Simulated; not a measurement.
# Zn4Ge: one candidate of a structure search, part 2 of 2

Where does this trial cell of Zn4Ge go when cell and atoms are let free?

DFT PBE, scalar-relativistic, plane waves, PAW.

**4. Relaxation on the finer mesh**

The end of the coarse run is made exact in the group found at a tolerance of 0.06 Å and reduced to its primitive cell.

File input.yaml:

```yaml
crystal:
  lattice:
    - [4.6905479987, 0.0, 0.0]
    - [0.0, 4.6905479987, 0.0]
    - [0.0, 0.0, 4.6905479987]
  atoms:
    - { symbol: Zn, position: [0.0, 0.5, 0.5] }
    - { symbol: Zn, position: [0.5, 0.0, 0.5] }
    - { symbol: Zn, position: [0.5, 0.5, 0.0] }
    - { symbol: Zn, position: [0.5, 0.5, 0.5] }
    - { symbol: Ge, position: [0.0, 0.0, 0.0] }
basis:
  ecutwfc: 420
kpoints:
  mp_grid: { grid: [8, 8, 8] }
hamiltonian:
  xc: pbe
scf:
  occupations: { method: gaussian, width: 0.1 }
output:
  forces: true
  stress: true
  eigenvalues: true
  write_density: true
  write_potential: true
  elf: true
  volumetric_format: npy
relax:
  adjacent_minimum: "off"
  f_tol: 0.01
  max_steps: 80
  cell: { stress_tol: 0.05 }
```

Launch:

```console
> dft run input.yaml --threads 1 --pin off --max-ram 2048MiB --backend cpu --events-out ev --progress --plain --runs-dir out
```

Log:

```text
Warning: RAYON_NUM_THREADS=1 ignored (pool sized by the plan → 1); use --threads N
Engine: dft, aarch64-unknown-linux-gnu
Pseudopotentials: kind: paw
Pseudopotential: Zn, paw, valence charge 12, recommended cutoff 420 eV (normal), Zn.paw
Pseudopotential: Ge, paw, valence charge 14, recommended cutoff 420 eV (normal), Ge.paw
Functional definition: PBE
  parameter kappa = 0.804
  parameter beta = 0.06672455060314922
  exchange = pbe_x(kappa = kappa, mu = beta*pi^2/3)
  correlation = pbe_c(beta = beta)
Crystal: 5 atoms, lattice volume = 103.198 Å³
Basis set: ecut = 420 eV, 2007 PW (Γ), exchange–correlation on 64×64×64 points (8 copies of the dense FFT grid, shifted against one another)
Bands: 38, of which v1, the nominal top of the filled ones, is band 31 counted from 1 (30 counted from 0)
Symmetry: 48 space group operations
Space group: Pm-3m (ITA 221), of the structure as read, at distance tolerance 4.7e-5 Å
k-points: 35 of 512
Non-local potential: Zn, projectors of the file, l = 0: 2, l = 1: 2, l = 2: 3, l = 3: 1
Non-local potential: Ge, projectors of the file, l = 0: 2, l = 1: 2, l = 2: 3, l = 3: 1
PAW form: soft (Blöchl's): semilocal exchange-correlation on the pseudo side does not see the compensation charge
PAW one-centre angular grid: Zn, 590 points (default); XC on 64 Gauss nodes
PAW one-centre angular grid: Ge, 590 points (default); XC on 64 Gauss nodes
Initial density: superposition of atomic densities (neutral atoms: chi_scale 0, normalization atom), corrected by the library's trained network
Initial wavefunctions: pseudopotential atomic-orbital guess
Functional: x = pbe(κ = 0.804, μ = 0.2195149727645171), c = pbe(β = 0.06672455060314922)
SCF iter   1: F=—  HF=-17568.651935 eV  |F-HF|=—  |Δ(HF+E_count)|=         —  Δρ=2.23e-3  dr2=8.18e-3  ethr=1.77e-3  ⟨swp⟩=6.7  Hψ=5997  notcnv=0  defer=7
preconditioner: auto → Kerker (q_TF=auto, 2.506 Å⁻¹)  [metal: Δε(μ)=0.055 eV  Ē_g=12.710 eV  σ=0.100 eV  W_gap=0.30  n_scr=26 (ndim 8)  ℏωp=28.8 eV  f_vac=0.000  D(μ)=1.30/eV (n_scr^D=6)]
SCF iter   2: F=—  HF=-17568.650465 eV  |F-HF|=—  |Δ(HF+E_count)|=   1.47e-3  Δρ=7.03e-4  dr2=1.32e-3  ethr=1.32e-5  ⟨swp⟩=2.3  Hψ=2264  notcnv=0  defer=8
SCF iter   3: F=—  HF=-17568.650197 eV  |F-HF|=—  |Δ(HF+E_count)|=   2.69e-4  Δρ=6.27e-4  dr2=6.13e-4  ethr=2.13e-6  ⟨swp⟩=2.0  Hψ=2030  notcnv=0  defer=8
SCF iter   4: F=—  HF=-17568.650051 eV  |F-HF|=—  |Δ(HF+E_count)|=   1.46e-4  Δρ=1.63e-4  dr2=5.12e-5  ethr=9.89e-7  ⟨swp⟩=2.0  Hψ=2023  notcnv=0  defer=8
SCF iter   5: F=—  HF=-17568.650072 eV  |F-HF|=—  |Δ(HF+E_count)|=   2.08e-5  Δρ=1.40e-4  dr2=1.33e-5  ethr=8.25e-8  ⟨swp⟩=2.0  Hψ=2186  notcnv=0  defer=8
SCF iter   6: F=—  HF=-17568.650069 eV  |F-HF|=—  |Δ(HF+E_count)|=   2.26e-6  Δρ=8.03e-5  dr2=7.06e-6  ethr=2.15e-8  ⟨swp⟩=2.0  Hψ=2192  notcnv=0  defer=8
SCF iter   7: F=—  HF=-17568.650068 eV  |F-HF|=—  |Δ(HF+E_count)|=   1.75e-6  Δρ=2.12e-5  dr2=5.30e-7  ethr=1.14e-8  ⟨swp⟩=2.0  Hψ=2164  notcnv=0  defer=8
SCF iter   8: F=—  HF=-17568.650068 eV  |F-HF|=—  |Δ(HF+E_count)|=   1.66e-7  Δρ=1.18e-5  dr2=1.46e-7  ethr=8.54e-10  ⟨swp⟩=2.9  Hψ=2334  notcnv=0  defer=8
SCF iter   9: F=-17568.650068 eV  HF=-17568.650068 eV  |F-HF|=1.96e-9  |Δ(HF+E_count)|=   5.22e-8  Δρ=4.08e-6  dr2=1.74e-8  ethr=1.61e-10  ⟨swp⟩=12.1  Hψ=9720  notcnv=0
SCF 1 converged in 9 iterations: F = -17568.650068 eV  dr2 = 1.74e-8
relax step   1: F+E_penalty+E_count = -17568.65006779 eV  Δ(F+E_penalty+E_count) = +0.000e0 eV  max|allowed force component| = 3.808e-29 eV/Å  Δτ_max = 0.0000 Å  P = -0.643 GPa  Ω = 103.198 Å³  (9 SCF iters, dr2 threshold 1.00e-7 eV, accepted)
Crystal: 5 atoms, lattice volume = 102.473 Å³
Initial density: handed on by an earlier stage of this run
Initial wavefunctions: those handed on with the density
iter 1 solved again at ethr=3.72e-7 eV; its pass at ethr=3.10e-3 eV (dr2=2.31e-4 eV) is discarded
SCF iter   1: F=—  HF=-17568.652601 eV  |F-HF|=—  |Δ(HF+E_count)|=         —  Δρ=4.92e-4  dr2=1.81e-4  ethr=3.72e-7  ⟨swp⟩=2.6  Hψ=5944  notcnv=0
preconditioner: auto → Kerker (q_TF=auto, 2.509 Å⁻¹)  [metal: Δε(μ)=0.103 eV  Ē_g=12.723 eV  σ=0.100 eV  W_gap=0.43  n_scr=26 (ndim 8)  ℏωp=28.9 eV  f_vac=0.000  D(μ)=1.32/eV (n_scr^D=6)]
SCF iter   2: F=—  HF=-17568.652573 eV  |F-HF|=—  |Δ(HF+E_count)|=   2.76e-5  Δρ=1.30e-4  dr2=3.30e-5  ethr=2.92e-7  ⟨swp⟩=2.0  Hψ=2037  notcnv=0
SCF iter   3: F=—  HF=-17568.652561 eV  |F-HF|=—  |Δ(HF+E_count)|=   1.16e-5  Δρ=1.24e-4  dr2=1.68e-5  ethr=5.33e-8  ⟨swp⟩=2.1  Hψ=2121  notcnv=0
SCF iter   4: F=—  HF=-17568.652557 eV  |F-HF|=—  |Δ(HF+E_count)|=   4.60e-6  Δρ=4.27e-5  dr2=1.45e-6  ethr=2.71e-8  ⟨swp⟩=2.9  Hψ=2222  notcnv=0
SCF iter   5: F=—  HF=-17568.652557 eV  |F-HF|=—  |Δ(HF+E_count)|=   4.58e-7  Δρ=3.23e-5  dr2=5.42e-7  ethr=8.06e-10  ⟨swp⟩=10.4  Hψ=12017  notcnv=0
SCF iter   6: F=-17568.652557 eV  HF=-17568.652557 eV  |F-HF|=2.62e-8  |Δ(HF+E_count)|=   3.08e-7  Δρ=5.52e-6  dr2=3.68e-8  ethr=8.06e-10  ⟨swp⟩=9.6  Hψ=10505  notcnv=0
SCF 2 converged in 6 iterations: F = -17568.652557 eV  dr2 = 3.68e-8
  Residual-converged pass: ⟨swp⟩=1.1  Hψ=1472  notcnv=0  max |occ|·‖R‖ = 7.0e-9 eV (tolerance 1.0e-8 eV)  dr2=3.68e-8  dr2_onsite=4.03e-8  max |Δocc| = 2.8e-11
relax step   2: F+E_penalty+E_count = -17568.65255686 eV  Δ(F+E_penalty+E_count) = -2.489e-3 eV  max|allowed force component| = 4.799e-30 eV/Å  Δτ_max = 0.0000 Å  P = -0.322 GPa  Ω = 102.473 Å³  energy of the carried Pulay correction = +3.009e-4 eV  (6 SCF iters, dr2 threshold 5.00e-7 eV, accepted)
Crystal: 5 atoms, lattice volume = 101.757 Å³
Basis set: ecut = 420 eV, 1935 PW (Γ), exchange–correlation on 64×64×64 points (8 copies of the dense FFT grid, shifted against one another)
iter 1 solved again at ethr=3.65e-7 eV; its pass at ethr=3.10e-3 eV (dr2=2.26e-4 eV) is discarded
SCF iter   1: F=—  HF=-17568.653605 eV  |F-HF|=—  |Δ(HF+E_count)|=         —  Δρ=4.92e-4  dr2=1.79e-4  ethr=3.65e-7  ⟨swp⟩=2.6  Hψ=5899  notcnv=0
preconditioner: auto → Kerker (q_TF=auto, 2.512 Å⁻¹)  [metal: Δε(μ)=0.110 eV  Ē_g=12.751 eV  σ=0.100 eV  W_gap=0.47  n_scr=26 (ndim 8)  ℏωp=29.0 eV  f_vac=0.000  D(μ)=1.29/eV (n_scr^D=6)]
SCF iter   2: F=—  HF=-17568.653574 eV  |F-HF|=—  |Δ(HF+E_count)|=   3.05e-5  Δρ=1.30e-4  dr2=3.27e-5  ethr=2.88e-7  ⟨swp⟩=2.0  Hψ=2037  notcnv=0
SCF iter   3: F=—  HF=-17568.653563 eV  |F-HF|=—  |Δ(HF+E_count)|=   1.15e-5  Δρ=1.26e-4  dr2=1.69e-5  ethr=5.27e-8  ⟨swp⟩=2.1  Hψ=2107  notcnv=0
SCF iter   4: F=—  HF=-17568.653558 eV  |F-HF|=—  |Δ(HF+E_count)|=   4.59e-6  Δρ=4.31e-5  dr2=1.48e-6  ethr=2.72e-8  ⟨swp⟩=3.0  Hψ=2243  notcnv=0
SCF iter   5: F=—  HF=-17568.653559 eV  |F-HF|=—  |Δ(HF+E_count)|=   5.15e-7  Δρ=3.41e-5  dr2=6.12e-7  ethr=2.39e-9  ⟨swp⟩=2.0  Hψ=2401  notcnv=0
SCF iter   6: F=-17568.653558 eV  HF=-17568.653558 eV  |F-HF|=1.70e-8  |Δ(HF+E_count)|=   3.63e-7  Δρ=5.59e-6  dr2=3.86e-8  ethr=4.17e-10  ⟨swp⟩=9.8  Hψ=11549  notcnv=0
SCF 3 converged in 6 iterations: F = -17568.653558 eV  dr2 = 3.86e-8
relax step   3: F+E_penalty+E_count = -17568.65355822 eV  Δ(F+E_penalty+E_count) = -1.001e-3 eV  max|allowed force component| = 1.286e-29 eV/Å  Δτ_max = 0.0000 Å  P = +0.010 GPa  Ω = 101.757 Å³  energy of the carried Pulay correction = +6.000e-4 eV  (6 SCF iters, dr2 threshold 2.59e-7 eV, accepted)
Initial wavefunctions: pseudopotential atomic-orbital guess (no wavefunctions were taken with the density)
iter 1 solved again at ethr=2.77e-7 eV; its pass at ethr=3.10e-3 eV (dr2=1.72e-4 eV) is discarded
SCF iter   1: F=—  HF=-17568.652933 eV  |F-HF|=—  |Δ(HF+E_count)|=         —  Δρ=2.19e-5  dr2=1.63e-7  ethr=2.77e-7  ⟨swp⟩=2.6  Hψ=8744  notcnv=0
eigensolver tolerance schedule: the retry pair's looser diagonalisation over-reported the residual by 1056.10 of it (diagonalisation noise at 0.10 of the residual, at the tolerance the schedule requests for it); recorded, not acted on — ethr = c·dr2/N_el stays at c = 1.0e-1
preconditioner: auto → Kerker (q_TF=auto, 2.512 Å⁻¹)  [metal: Δε(μ)=0.107 eV  Ē_g=12.756 eV  σ=0.100 eV  W_gap=0.45  n_scr=26 (ndim 8)  ℏωp=29.0 eV  f_vac=0.000  D(μ)=1.28/eV (n_scr^D=6)]
SCF iter   2: F=—  HF=-17568.652946 eV  |F-HF|=—  |Δ(HF+E_count)|=   1.32e-5  Δρ=3.64e-5  dr2=6.59e-7  ethr=2.62e-10  ⟨swp⟩=2.9  Hψ=2759  notcnv=0
SCF iter   3: F=—  HF=-17568.652946 eV  |F-HF|=—  |Δ(HF+E_count)|=   3.41e-8  Δρ=7.73e-6  dr2=3.38e-8  ethr=2.62e-10  ⟨swp⟩=2.0  Hψ=2241  notcnv=0
SCF iter   4: F=—  HF=-17568.652946 eV  |F-HF|=—  |Δ(HF+E_count)|=   4.82e-8  Δρ=2.38e-6  dr2=4.84e-9  ethr=5.45e-11  ⟨swp⟩=2.0  Hψ=2417  notcnv=0
SCF iter   5: F=—  HF=-17568.652946 eV  |F-HF|=—  |Δ(HF+E_count)|=   2.77e-9  Δρ=1.51e-6  dr2=1.41e-9  ethr=7.80e-12  ⟨swp⟩=2.0  Hψ=2405  notcnv=0
SCF iter   6: F=—  HF=-17568.652946 eV  |F-HF|=—  |Δ(HF+E_count)|=   1.24e-9  Δρ=8.64e-7  dr2=5.02e-10  ethr=2.27e-12  ⟨swp⟩=2.0  Hψ=2219  notcnv=0
SCF iter   7: F=—  HF=-17568.652946 eV  |F-HF|=—  |Δ(HF+E_count)|=  1.16e-10  Δρ=3.47e-7  dr2=1.47e-10  ethr=1.00e-12  ⟨swp⟩=2.0  Hψ=2288  notcnv=0
SCF iter   8: F=-17568.652946 eV  HF=-17568.652946 eV  |F-HF|=3.64e-12  |Δ(HF+E_count)|=  7.28e-11  Δρ=9.81e-8  dr2=1.07e-11  ethr=1.00e-12  ⟨swp⟩=5.9  Hψ=6480  notcnv=0
SCF 4 converged in 8 iterations: F = -17568.652946 eV  dr2 = 1.07e-11
relax step   4: F+E_penalty+E_count = -17568.65294639 eV  Δ(F+E_penalty+E_count) = +6.118e-4 eV  max|allowed force component| = 6.587e-30 eV/Å  Δτ_max = 0.0000 Å  P = +0.009 GPa  Ω = 101.757 Å³  stress off target by 8.52e-3 GPa  SCF on the basis re-selected at this cell (its energy is not comparable with the rows above)  (8 SCF iters)
basis re-selected at this cell: Δ(F+E_penalty+E_count) = +6.118e-4 eV, ΔP = -0.001 GPa vs the last step (what re-selecting the basis moved, of the pressure what is left beyond the Pulay correction that the steps carried, after the strain that the cell walked since its last selection, with what the two solves' SCF thresholds leave and, on support functions, any second-order correction that the steps lacked; it is no measure of the basis error at this ecutwfc). This SCF's stress stands 8.52e-3 GPa from its target on what of the cell is left free (relax.cell.stress_tol is 5.00e-2 GPa) and its largest allowed force component is 6.59e-30 eV/Å (relax.f_tol is 1.00e-2 eV/Å): within both
SCF converged after 8 iterations
Free energy (F): -17568.652946 eV
Harris-Foulkes:  -17568.652946 eV  (|F-HF|=3.64e-12)
Internal energy: -17568.646523 eV  (E = F + TS)
E sigma→0 (E₀):  -17568.649735 eV
Entropy (-TS):   -0.006423 eV (-1.285 meV/atom)
Fermi energy:    7.734307 eV
--- Per-component energies (eV) ---
  E_band       = -114.003387
  E_kinetic    = 629.348090
  E_local      = -9568.875814  (includes V_loc(G=0)·N_el)
  E_nonlocal   = 2855.392709
  E_hartree    = 4054.302543
  E_xc         = -623.034992
  E_vxc        = -270.002347  (∫ρ·V_xc dr)
  E_paw        = -9312.732917  (= ΣΔE_a)
  E_vpaw       = -1868.470079  (= ΣTr[D̂ρ^β])
  E_aug_tail   = -0.001022  (compensation charges beyond the density's cutoff)
  E_ewald      = -5603.045121
  E_smearing   = -0.006423  (= −TS)
  E_closure    = -0.000000  (closes the sum)
  Σ components = -17568.652946   (vs F -17568.652946, Δ=0.00e0)
--- Forces (eV/Å), atoms counted from 1 ---
  atom   1  Zn    -0.00000000     0.00000000     0.00000000
  atom   2  Zn     0.00000000     0.00000000    -0.00000000
  atom   3  Zn    -0.00000000     0.00000000    -0.00000000
  atom   4  Zn    -0.00000000    -0.00000000     0.00000000
  atom   5  Ge     0.00000000    -0.00000000     0.00000000
  max |Σ_I F_I| component: 7.56e-30 eV/Å
--- Stress (GPa, compression-positive) ---
        0.008517      -0.000000       0.000000
       -0.000000       0.008517      -0.000000
        0.000000      -0.000000       0.008517
  P = ⅓ Tr σ = 0.0085 GPa (0.085 kbar)
--- Band table (eV; the first three rows and the last of 35) ---
  k-point 0: bands = ["-17.2559", "-17.2559", "-17.2553", "-17.2553", "-17.2553", "-2.0387", "-1.0299", "-1.0299", "-0.6079", "-0.6079", "-0.6079", "-0.4695", "0.5317", "0.5317", "0.6754", "0.6754", "0.6754", "0.7816", "0.7816", "0.7816", "0.8227", "0.8861", "0.8861", "0.8861", "1.2187", "1.2187", "2.8590", "5.5824", "5.5824", "5.5824", "7.3804", "7.3804", "9.7975", "9.7975", "9.7975", "12.7038", "13.3379", "13.3379"]
  k-point 1: bands = ["-17.2559", "-17.2558", "-17.2554", "-17.2554", "-17.2553", "-1.9439", "-1.0288", "-0.9912", "-0.6062", "-0.5865", "-0.5865", "-0.4492", "0.5328", "0.5436", "0.6717", "0.6717", "0.6737", "0.7553", "0.7553", "0.7816", "0.8153", "0.8705", "0.8705", "0.8861", "1.1610", "1.2181", "2.6195", "5.1245", "5.7141", "5.7141", "7.4492", "8.2679", "9.3406", "9.6324", "9.6324", "12.6106", "12.9883", "12.9883"]
  k-point 2: bands = ["-17.2559", "-17.2556", "-17.2554", "-17.2554", "-17.2553", "-1.6757", "-1.0260", "-0.8995", "-0.6020", "-0.5298", "-0.5298", "-0.3750", "0.5324", "0.5756", "0.6589", "0.6589", "0.6697", "0.6739", "0.6739", "0.7816", "0.7942", "0.8519", "0.8519", "0.8861", "0.9915", "1.2165", "1.9771", "4.7227", "6.0928", "6.0928", "7.6440", "8.5080", "9.0980", "9.0980", "9.9665", "11.5191", "12.7721", "12.7721"]
  k-point 34: bands = ["-17.2557", "-17.2557", "-17.2557", "-17.2548", "-17.2548", "-0.4362", "-0.3406", "-0.3406", "-0.2046", "-0.2046", "-0.2046", "0.1198", "0.1198", "0.1198", "0.5367", "0.5367", "0.5367", "0.5444", "0.5444", "0.5444", "0.7262", "0.7262", "0.7905", "0.7905", "0.7905", "1.2766", "2.2165", "4.2990", "4.2990", "4.2990", "5.2461", "5.2461", "5.2461", "14.2080", "14.2080", "14.2080", "16.7418", "16.7418"]
--- Relaxed structure (3 steps of the walk, 3 accepted, 1 SCFs on fresh bases) ---
  F+E_penalty+E_count = -17568.65294639 eV   max|allowed force component| = 6.587e-30 eV/Å   (the final SCF, on the basis selected at the relaxed cell)
  cell:  # Å, volume = 101.7571 Å³
    - [4.66861628157269, 3.260037666280477e-35, -4.81482486096809e-35]
    - [3.260037666280477e-35, 4.66861628157269, 0.0]
    - [-4.81482486096809e-35, 0.0, 4.66861628157269]
  atoms:
    - { symbol: Zn, position: [-1.0949281803391282e-35, 0.5, 0.5] }
    - { symbol: Zn, position: [0.5, -4.19152194036727e-36, 0.5] }
    - { symbol: Zn, position: [0.5, 0.5, -8.554126408956227e-36] }
    - { symbol: Zn, position: [0.5, 0.5, 0.5] }
    - { symbol: Ge, position: [-1.0949281803409955e-35, 1.8049206722849345e-35, 3.42165056359326e-36] }
```

Wall time 41 s (1 thread of Arm Neoverse V1, shared host); peak memory 0.43 GiB.

Step by step:

| step | energy from step 1 (eV/cell) | largest force component (eV/Å) | pressure (GPa) | volume (Å³) |
| --- | --- | --- | --- | --- |
| 1 | 0.0000 | 0.0000 | -0.64 | 103.20 |
| 2 | -0.0025 | 0.0000 | -0.32 | 102.47 |
| 3 | -0.0035 | 0.0000 | 0.01 | 101.76 |
| 4 | -0.0029 | 0.0000 | 0.01 | 101.76 |

Step 1 is the start. Step 4 repeats the geometry before it on a plane-wave basis chosen anew for that cell, so its energy need not be comparable with the rows above.

|  | before | after | change |
| --- | --- | --- | --- |
| a (Å) | 4.691 | 4.669 | -0.5 % |
| b (Å) | 4.691 | 4.669 | -0.5 % |
| c (Å) | 4.691 | 4.669 | -0.5 % |
| volume (Å³/atom) | 20.64 | 20.35 | -1.4 % |
| shortest distance (Å) | 2.345 | 2.334 | -0.5 % |
| space group (0.01 Å) | Pm-3m | Pm-3m | same |

Forces and stress were held to the start's 48 operations: a distortion of lower symmetry was not tested.

Density in a lattice plane of the grid's cell (edges 4.67 and 4.67 Å, at 0.000 of the third edge), which holds Zn and Ge.

Values in e/Å³, 12 rows by 12 columns:
```
10.71  3.07  0.53  0.18  0.08  0.05  0.03  0.05  0.08  0.18  0.53  3.07
 0.75  0.53  0.27  0.13  0.08  0.07  0.05  0.07  0.08  0.13  0.27  0.53
 0.19  0.18  0.13  0.10  0.11  0.14  0.14  0.14  0.11  0.10  0.13  0.18
 0.07  0.08  0.08  0.11  0.21  0.50  0.73  0.50  0.21  0.11  0.08  0.08
 0.03  0.05  0.07  0.14  0.50  2.84  9.49  2.84  0.50  0.14  0.07  0.05
 0.01  0.03  0.05  0.14  0.73  9.49 45.78  9.49  0.73  0.14  0.05  0.03
 0.03  0.05  0.07  0.14  0.50  2.84  9.49  2.84  0.50  0.14  0.07  0.05
 0.07  0.08  0.08  0.11  0.21  0.50  0.73  0.50  0.21  0.11  0.08  0.08
 0.19  0.18  0.13  0.10  0.11  0.14  0.14  0.14  0.11  0.10  0.13  0.18
 0.75  0.53  0.27  0.13  0.08  0.07  0.05  0.07  0.08  0.13  0.27  0.53
10.71  3.07  0.53  0.18  0.08  0.05  0.03  0.05  0.08  0.18  0.53  3.07
56.31 10.71  0.75  0.19  0.07  0.03  0.01  0.03  0.07  0.19  0.75 10.71
```
Columns run along the first of these edges and rows up along the second, over one cell in 12 and 12 even steps from the bottom left corner. Atoms in the plane (fractional): Zn at (0.50, 0.50), Ge at (1.00, 0.00).

ELF in the same plane.

Ten even steps from ' ' (0.00) to '@' (0.49):
```
    ::++%%@@@@%%++--::......::--++%%@@@@%%++::  
::--++##@@@@@@##==--::::::::::--==##@@@@@@##++--
**##%%%%@@@@%%**==--------------==**%%@@@@%%%%##
%%@@@@@@@@%%**==------------------==**%%@@@@@@@@
@@@@@@@@%%**====------------------====**%%@@@@@@
%%%%##**++====----------------------====++**##%%
========----------==----::----==----------======
::::::----------==--..      ..--==----------::::
....::::----------::          ::----------::::..
....::::------==--..          ..--==------::::..
....::::----------::          ::----------::::..
::::::----------==--..      ..--==----------::::
========----------==----::----==----------======
%%%%##**++====----------------------====++**##%%
@@@@@@@@%%**====------------------====**%%@@@@@@
%%@@@@@@@@%%**==------------------==**%%@@@@@@@@
**##%%%%@@@@%%**==--------------==**%%@@@@%%%%##
::--++##@@@@@@##==--::::::::::--==##@@@@@@##++--
    ::++%%@@@@%%++--::......::--++%%@@@@%%++::  
##  ..==%%@@@@@@++--::......::--++@@@@@@%%==..  
```
Columns run along the first of these edges and rows up along the second, over one cell in 24 and 20 even steps from the bottom left corner. Atoms in the plane (fractional): Zn at (0.50, 0.50), Ge at (1.00, 0.00).

Both are smooth fields of the valence electrons: close to the nuclei they are not physical.

Maxima of ELF outside the ion cores: 0.49 beside Ge, off the lines to its neighbours, 1.2 Å from Ge.

**5. Variant: occupations.method fermi_dirac, occupations.width 0.01**

File input.yaml:

```yaml
crystal:
  lattice:
    - [4.6686162816, 0.0, 0.0]
    - [0.0, 4.6686162816, 0.0]
    - [0.0, 0.0, 4.6686162816]
  atoms:
    - { symbol: Zn, position: [0.0, 0.5, 0.5] }
    - { symbol: Zn, position: [0.5, 0.0, 0.5] }
    - { symbol: Zn, position: [0.5, 0.5, 0.0] }
    - { symbol: Zn, position: [0.5, 0.5, 0.5] }
    - { symbol: Ge, position: [0.0, 0.0, 0.0] }
basis:
  ecutwfc: 420
kpoints:
  mp_grid: { grid: [8, 8, 8] }
hamiltonian:
  xc: pbe
scf:
  occupations: { method: fermi_dirac, width: 0.01 }
output:
  forces: true
  eigenvalues: true
  stress: true
```

Launch:

```console
> dft run input.yaml --threads 1 --pin off --max-ram 2048MiB --backend cpu --events-out ev --progress --plain --runs-dir out
```

Log, shortened:

```text
Warning: RAYON_NUM_THREADS=1 ignored (pool sized by the plan → 1); use --threads N
[...]
Pseudopotentials: kind: paw
Pseudopotential: Zn, paw, valence charge 12, recommended cutoff 420 eV (normal), Zn.paw
Pseudopotential: Ge, paw, valence charge 14, recommended cutoff 420 eV (normal), Ge.paw
Functional definition: PBE
[...]
Crystal: 5 atoms, lattice volume = 101.757 Å³
[...]
  atom   2  Zn     0.00000000    -0.00000000    -0.00000000
  atom   3  Zn     0.00000000    -0.00000000    -0.00000000
  atom   4  Zn    -0.00000000     0.00000000    -0.00000000
  atom   5  Ge    -0.00000000     0.00000000     0.00000000
[...]
--- Stress (GPa, compression-positive) ---
        0.010393       0.000000       0.000000
        0.000000       0.010393       0.000000
        0.000000       0.000000       0.010393
  P = ⅓ Tr σ = 0.0104 GPa (0.104 kbar)
--- Band table (eV; the first three rows and the last of 35) ---
[...]
```

It took 8.4 s on 1 thread of Arm Neoverse V1, shared host; peak memory 0.4 GiB.

```tsv
run	ending	energy change	pressure (GPa)	gap (eV)	force (eV/Å)	cycles	time
step 4	converged	0	0.0	0.00	0.00	-	41 s
variant	converged	0.0 meV/atom (σ→0)	0.0	0.00	0.00	8	8.4 s
```

Changing the smearing hardly moves the energy: 0.0 meV/atom.

**6. Outcome**

This closing draws on all 2 parts. Changes of volume or cell count from the first structure of part 1.

| quantity | value |
| --- | --- |
| symmetry at the end (tolerance 0.05 Å) | space group Pm-3m (No. 221) |
| conventional cell | a = 4.669 Å, b = 4.669 Å, c = 4.669 Å, α = 90.00°, β = 90.00°, γ = 90.00° |
| volume | 20.35 Å³/atom |
| energy over the elements | +0.49 eV/atom |
| gap on the mesh | none (metal) |

**Reading.** The space group Pm-3m (No. 221) is kept, and the volume per atom grows by 12.1 % from the first guess. The formation energy is positive, so the separate elements lie lower. No finished test with a distortion of lower symmetry is shown, so the end may be a saddle point.
